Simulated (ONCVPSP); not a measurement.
**Pseudopotential generation for aluminium: ONCV, LDA (Perdew-Wang 92)**

Aim: build the potential from the settings below, then test how well it stands in for the atom: other configurations, scattering, ghost states and the plane-wave cutoff that it needs.

Method: ONCVPSP 4.0.1.1 (patched build), LDA (Perdew-Wang 92), scalar-relativistic.

## (1) Settings

Typed settings, in words:

| Quantity | Value |
| --- | --- |
| element | aluminium (Al, Z = 13) |
| type | optimised norm-conserving Vanderbilt (ONCV) |
| frozen core | [He] |
| valence charge | 11 |
| reference configuration | 2s2 2p6 3s2 3p1 |
| partial waves | 2s+3s: rc 1.02 bohr, ncon 4, nbas 8, qcut 10.9 1/bohr, 2 projectors; 2p+3p: rc 1.02 bohr, ncon 4, nbas 9, qcut 10.2 1/bohr, 2 projectors; d scattering state at 0.42 Ha: rc 0.90 bohr, ncon 5, nbas 9, qcut 9.2 1/bohr, 2 projectors, debl 0.9 Ha |
| local potential | polynomial inside 0.78 bohr (lpopt 5, dvloc0 -1 Ha) |
| core correction | not asked for |

An earlier all-electron run gives the scale for the radii.

All-electron outer shells of the reference configuration (LDA (PZ), scalar-relativistic, ld1.x):

```tsv
shell	level (eV)	outermost node (bohr)	outermost maximum (bohr)
1s	-1504.30	–	0.08
2s	-107.50	0.17	0.50
2p	-69.71	–	0.43
3s	-7.84	0.80	2.06
3p	-2.79	0.82	2.64
```

## (2) The generation run

Contents of Al.dat:

```
# ATOM AND REFERENCE CONFIGURATION
# atsym  z   nc   nv     iexc    psfile
  Al 13.00    1    4  -001012      upf
#
#   n    l    f
    1    0    2.00
    2    0    2.00
    2    1    6.00
    3    0    2.00
    3    1    1.00
#
# PSEUDOPOTENTIAL AND OPTIMIZATION
# lmax
    2
#
#   l,   rc,      ep,       ncon, nbas, qcut
    0    1.02    0.00    4    8   10.90
    1    1.02    0.00    4    9   10.20
    2    0.90    0.42    5    9    9.20
#
# LOCAL POTENTIAL
# lloc, lpopt,  rc(5),   dvloc0
    4    5    0.78   -1.00
#
# VANDERBILT-KLEINMAN-BYLANDER PROJECTORs
# l, nproj, debl
    0    2    0.90
    1    2    3.20
    2    2    0.90
#
# MODEL CORE CHARGE
# icmod, fcfact, rcfact
    0    0.00    0.00
#
# LOG DERIVATIVE ANALYSIS
# epsh1, epsh2, depsh
   -5.00    5.00    0.04
#
# OUTPUT GRID
# rlmax, drl
    6.00    0.01
#
# TEST CONFIGURATIONS
# ncnf
    4
# nvcnf
#   n    l    f
    4
    2    0    2.00
    2    1    6.00
    3    0    2.00
    3    1    0.00
#
    4
    2    0    2.00
    2    1    6.00
    3    0    1.00
    3    1    0.00
#
    4
    2    0    2.00
    2    1    6.00
    3    0    0.00
    3    1    0.00
#
    4
    2    0    2.00
    2    1    6.00
    3    0    0.00
    3    1    3.00
#
```

On the command line:

```
oncvpsp.x < Al.dat > Al.out
```

What the program wrote to Al.out (without the consistency checks and plot data):

```text
ONCVPSP  (Optimized Norm-Conservinng Vanderbilt PSeudopotential)
scalar-relativistic version 4.0.1.1, modified

#   n    l    f        energy (Ha)
    1    0    2.00    -5.5281940E+01
    2    0    2.00    -3.9508576E+00
    2    1    6.00    -2.5622893E+00
    3    0    2.00    -2.8775247E-01
    3    1    1.00    -1.0230788E-01

Reference configufation results
  iterations    24
  all-electron total energy (Ha)   -2.41766020D+02

Begin loop to  construct optimized pseudo wave functions
and semi-local pseudopoentials for all angular momenta

Calculating optimized projector #   1

 for l=   0

    Fraction of norm inside rc  0.910702
    Optimizing pswf for qcut=  10.90 a_B^-1,  ecut=  59.45 Ha
    Residual kinetic energy error=  2.46D-06 Ha

    Energy error per electron        Cutoff
         Ha          eV             Ha
         0.01000     0.27211       18.96
         0.00100     0.02721       24.38
         0.00010     0.00272       38.24
         0.00001     0.00027       52.37

Calculating optimized projector #   2

 for l=   0

    Fraction of norm inside rc  0.035226
    Optimizing pswf for qcut=  10.90 a_B^-1,  ecut=  59.45 Ha
    Residual kinetic energy error=  2.61D-06 Ha

    Energy error per electron        Cutoff
         Ha          eV             Ha
         0.01000     0.27211       13.10
         0.00100     0.02721       19.27
         0.00010     0.00272       36.00
         0.00001     0.00027       52.31

Calculating optimized projector #   1

 for l=   1

    Fraction of norm inside rc  0.898885
    Optimizing pswf for qcut=  10.21 a_B^-1,  ecut=  52.09 Ha
    Residual kinetic energy error=  2.85D-03 Ha

    Energy error per electron        Cutoff
         Ha          eV             Ha
         0.01000     0.27211       46.24
         0.00100     0.02721      107.08
         0.00010     0.00272      258.58
         0.00001     0.00027      341.68

Calculating optimized projector #   2

 for l=   1

    Fraction of norm inside rc  0.019463
    Optimizing pswf for qcut=  10.21 a_B^-1,  ecut=  52.09 Ha
    Residual kinetic energy error=  3.82D-04 Ha

    Energy error per electron        Cutoff
         Ha          eV             Ha
         0.01000     0.27211       35.18
         0.00100     0.02721       47.51
         0.00010     0.00272       74.61
         0.00001     0.00027      195.59

   Wellstate for l =  2  n =  3
     eigenvalue =   0.4200
     asymptotic potential =   0.9200
     half-point radius =  3.8451

   Wellstate for l =  2  n =  4
     eigenvalue =   1.3200
     asymptotic potential =   1.8200
     half-point radius =  3.8284

Calculating optimized projector #   1

 for l=   2

    Fraction of norm inside rc  0.012176
    Optimizing pswf for qcut=   9.20 a_B^-1,  ecut=  42.35 Ha
    Residual kinetic energy error=  1.64D-04 Ha

    Energy error per electron        Cutoff
         Ha          eV             Ha
         0.01000     0.27211       10.82
         0.00100     0.02721       27.17
         0.00010     0.00272       47.19
         0.00001     0.00027      272.51

Calculating optimized projector #   2

 for l=   2

    Fraction of norm inside rc  0.029215
    Optimizing pswf for qcut=   9.20 a_B^-1,  ecut=  42.35 Ha
    Residual kinetic energy error=  4.67D-04 Ha

    Energy error per electron        Cutoff
         Ha          eV             Ha
         0.01000     0.27211       18.24
         0.00100     0.02721       36.50
         0.00010     0.00272       55.47
         0.00001     0.00027      359.09

Construct Vanderbilt / Kleinmman-Bylander projectors

B matrix Hermiticity error, ll=   0
   1   2    2.9991E-04

  Orthonormal projector coefficients  7.9589E+00  1.4441E+00

B matrix Hermiticity error, ll=   1
   1   2    1.3352E-04

  Orthonormal projector coefficients -9.3430E+00 -4.3634E+00

B matrix Hermiticity error, ll=   2
   1   2    4.2438E-06

  Orthonormal projector coefficients -2.3080E+02 -3.0749E+00

Pseudoatom total energy  -78.635098

Diagnostic tests using Vanderbilt-Kleinman-Bylander pseudopotentials
  1 or more projectors used as specified by nproj input data

   l    rcore       rmatch      e in        delta e   norm test  slope test

   0   1.0218516   1.0528772  -3.9508576   0.0000038   1.0001498   1.0001468
   0   1.0218516   1.0528772  -0.2877525   0.0000083   1.0000573   1.0000478

   1   1.0218516   1.0528772  -2.5622893  -0.0000135   1.0001371   1.0001533
   1   1.0218516   1.0528772  -0.1023079   0.0000057   1.0000752   1.0000701

   2   0.9012188   0.9285817   0.4200000   0.0000550   1.0001080   1.0001080
   2   0.9012188   0.9285817   1.3200000   0.0000721   1.0001322   1.0001322

 Testing for bound ghosts
   n   l    E NL Schr. Eq   E Basis Diag.   E Cutoff

   1   0       -3.950854       -3.950818    252.10
   2   0       -0.287744        0.032319    252.10

   2   1       -2.562303       -2.562099    378.99
   3   1       -0.102302        0.376951    378.99

 Testing for highly-localized positive-energy ghosts
       l    <radius>/rc     E Basis Diag.   E Cutoff

       2        0.433257      120.315501    541.68  WARNING - GHOST(+)

       2        0.833236      221.288704    541.68  WARNING - GHOST(+)

Test configuration 0

   n   l     f        eae           eps        diff
   1   0  2.0000  -55.28193956
   2   0  2.0000   -3.95085762   -3.95085385    3.78D-06
   2   1  6.0000   -2.56228932   -2.56230283   -1.35D-05
   3   0  2.0000   -0.28775247   -0.28774417    8.30D-06
   3   1  1.0000   -0.10230788   -0.10230220    5.68D-06

    Total energies and differences
      AE_ref= -2.41766020D+02  AE_tst= -2.41766020D+02  dif=  0.00D+00
      PS_ref= -7.86350984D+01  PS_tst= -7.86350984D+01  dif=  4.26D-14
      PSP excitation error= -4.26D-14

Test configuration 1

   n   l     f        eae           eps        diff
   1   0  2.0000  -55.59509056
   2   0  2.0000   -4.25826699   -4.25794294    3.24D-04
   2   1  6.0000   -2.87010140   -2.86915186    9.50D-04
   3   0  2.0000   -0.54817653   -0.54815233    2.42D-05

    Total energies and differences
      AE_ref= -2.41766020D+02  AE_tst= -2.41551372D+02  dif=  2.15D-01
      PS_ref= -7.86350984D+01  PS_tst= -7.84204626D+01  dif=  2.15D-01
      PSP excitation error=  1.21D-05

Test configuration 2

   n   l     f        eae           eps        diff
   1   0  2.0000  -56.06049498
   2   0  2.0000   -4.70961759   -4.71067559   -1.06D-03
   2   1  6.0000   -3.32137754   -3.32051460    8.63D-04
   3   0  1.0000   -0.87938017   -0.87943424   -5.41D-05

    Total energies and differences
      AE_ref= -2.41766020D+02  AE_tst= -2.40839522D+02  dif=  9.26D-01
      PS_ref= -7.86350984D+01  PS_tst= -7.77085859D+01  dif=  9.27D-01
      PSP excitation error= -1.42D-05

Test configuration 3

psatom: WARNING lschvkbb convergence error n,l,iter=   3   1   4
ea(ii),et,emin,emax -1.103783E-01 -1.214162E-01 -1.214162E-01 -1.214162E-01
run_config: WARNING for fully non-local PS atom, stg. 1
 WARNING no output for configuration 4

Test configuration 4

   n   l     f        eae           eps        diff
   1   0  2.0000  -55.40971934
   2   0  2.0000   -4.07613738   -4.07863450   -2.50D-03
   2   1  6.0000   -2.68639485   -2.68896481   -2.57D-03
   3   1  3.0000   -0.14479582   -0.14480889   -1.31D-05

    Total energies and differences
      AE_ref= -2.41766020D+02  AE_tst= -2.41379973D+02  dif=  3.86D-01
      PS_ref= -7.86350984D+01  PS_tst= -7.82490303D+01  dif=  3.86D-01
      PSP excitation error= -2.09D-05
```

Wall time 3.7 s (1 thread of Neoverse-V2, shared host).

All-electron and pseudo partial waves u(r) = r·R(r), from the program's wave files:

```
r (bohr)   2p AE   2p PS
   0.051  0.1301  0.0354
   0.102  0.3815  0.1367
   0.153  0.6400  0.2918
   0.204  0.8591  0.4830
   0.255  1.0247  0.6909
   0.306  1.1371  0.8952
   0.357  1.2024  1.0760
   0.408  1.2295  1.2169
   0.459  1.2268  1.3076
   0.510  1.2017  1.3460
   0.561  1.1607  1.3371
   0.612  1.1087  1.2892
   0.663  1.0497  1.2112
   0.714  0.9866  1.1132
   0.765  0.9218  1.0064
   0.816  0.8570  0.9026
   0.867  0.7933  0.8113
   0.918  0.7317  0.7359
   0.969  0.6728  0.6731
   1.020  0.6170  0.6169
   1.071  0.5644  0.5643
   1.122  0.5153  0.5152
   1.173  0.4695  0.4695
   1.224  0.4272  0.4271
   1.275  0.3881  0.3880
   1.326  0.3521  0.3521
```

## (3) The configuration tests of the same run

1 test gave no usable energy difference (2s2 2p6 3s0 3p0).

The tests as a table, with energies relative to 2s2 2p6 3s2 3p1.

```csv
valence configuration,charge,ΔE all-electron (eV),error AE − PS (meV)
2s2 2p6 3s2 3p0,+1,5.841,+0.3
2s2 2p6 3s1 3p0,+2,25.211,-0.4
2s2 2p6 3s0 3p3,0,10.505,-0.6
```

## (4) Logarithmic derivatives

Taken from the files of the generation run. The phase is arctan(r·R′/R) of the radial function R, unwrapped, with energies in Ha. A pole is an energy at which the radial function vanishes at the test radius. The pseudo phase is shifted by a multiple of π to meet the all-electron one at the reference energy. Levels narrower than the energy grid can be missing from the poles. The last column is the largest difference on the grid between −0.5 and +0.5 Ha.

| channel | radius (bohr) | reference (Ha) | poles AE | poles PS | window around the reference with phases within 0.05 rad (Ha) | largest difference near zero (rad) |
| --- | --- | --- | --- | --- | --- | --- |
| s | 1.03 | -0.29 | -2.84 | -2.84 | the whole range | 0.000 |
| p | 1.03 | -0.10 | -1.64 | -1.64 | the whole range | 0.000 |
| d | 0.91 | 0.42 | none | none | the whole range | 0.000 |

Phases (rad) along the scan:

```
E (Ha)    s AE    s PS    d AE    d PS
 -4.96  -0.387  -0.387   1.139   1.139
 -4.48  -0.927  -0.927   1.117   1.117
 -4.00  -1.241  -1.241   1.092   1.092
 -3.52  -1.420  -1.420   1.064   1.064
 -3.04  -1.534  -1.534   1.031   1.031
 -2.56  -1.617  -1.617   0.993   0.993
 -2.08  -1.682  -1.682   0.948   0.948
 -1.60  -1.739  -1.739   0.894   0.894
 -1.12  -1.792  -1.792   0.829   0.829
 -0.64  -1.845  -1.845   0.750   0.750
 -0.16  -1.902  -1.902   0.652   0.652
  0.32  -1.965  -1.965   0.530   0.530
  0.80  -2.039  -2.039   0.381   0.381
  1.28  -2.130  -2.130   0.200   0.200
  1.76  -2.247  -2.247  -0.007  -0.007
  2.24  -2.402  -2.402  -0.227  -0.227
  2.72  -2.610  -2.611  -0.441  -0.441
  3.20  -2.882  -2.883  -0.632  -0.632
  3.68  -3.200  -3.202  -0.793  -0.793
  4.16  -3.513  -3.515  -0.924  -0.924
  4.64  -3.772  -3.774  -1.031  -1.031
```

## (5) Plane-wave cutoff and ghosts

From the same output: the cutoffs (Ha) at which the residual kinetic energy of the hardest occupied pseudo-wave falls to 1 and 0.1 mHa per electron are 107 Ha and 259 Ha.

The program's own ghost test: no bound ghost flagged; GHOST(+) flagged for d at 3274.0 eV, d at 6021.6 eV.

Cutoff (Ha) at which the first wave of each channel reaches a given error (Ha per electron):

```
  error     s      p      d
1.0e-02  19.0   46.2   10.8
3.2e-03  21.7   51.9   18.3
1.0e-03  24.4  107.1   27.2
3.2e-04  27.1  231.7   36.8
1.0e-04  38.2  258.6   47.2
3.2e-05  46.9  278.3  100.6
1.0e-05  52.4  341.7  272.5
```

## (6) What came out

| quantity | value |
| --- | --- |
| cutoffs for 1 and 0.1 mHa per electron, occupied waves | 107 Ha and 259 Ha |
| bound ghosts | none found |
| GHOST(+) flags | d at 3274 eV, d at 6022 eV |
| largest test error (AE − PS) | -0.6 meV, for 2s2 2p6 3s0 3p3 (1 test unsolved) |
| largest phase difference near zero energy, channels read | 0.000 rad |

In words: By total energies transferability is very good where solved: the largest error is 0.6 meV on 10.5 eV, for 2s2 2p6 3s0 3p3. Of the tests 1 gave no usable energy difference, which is a warning in itself. The potential is very hard: the looser tolerance needs 107 Ha. At the looser tolerance the 2p wave is the slowest; 3p needs 48 Ha. It is free of bound ghosts as far as tested. Near zero energy the phases of the channels with partial waves agree within 0.001 rad. The program also flags highly localised states, GHOST(+) (d). These are tests on the free atom; a crystal test is still owed.
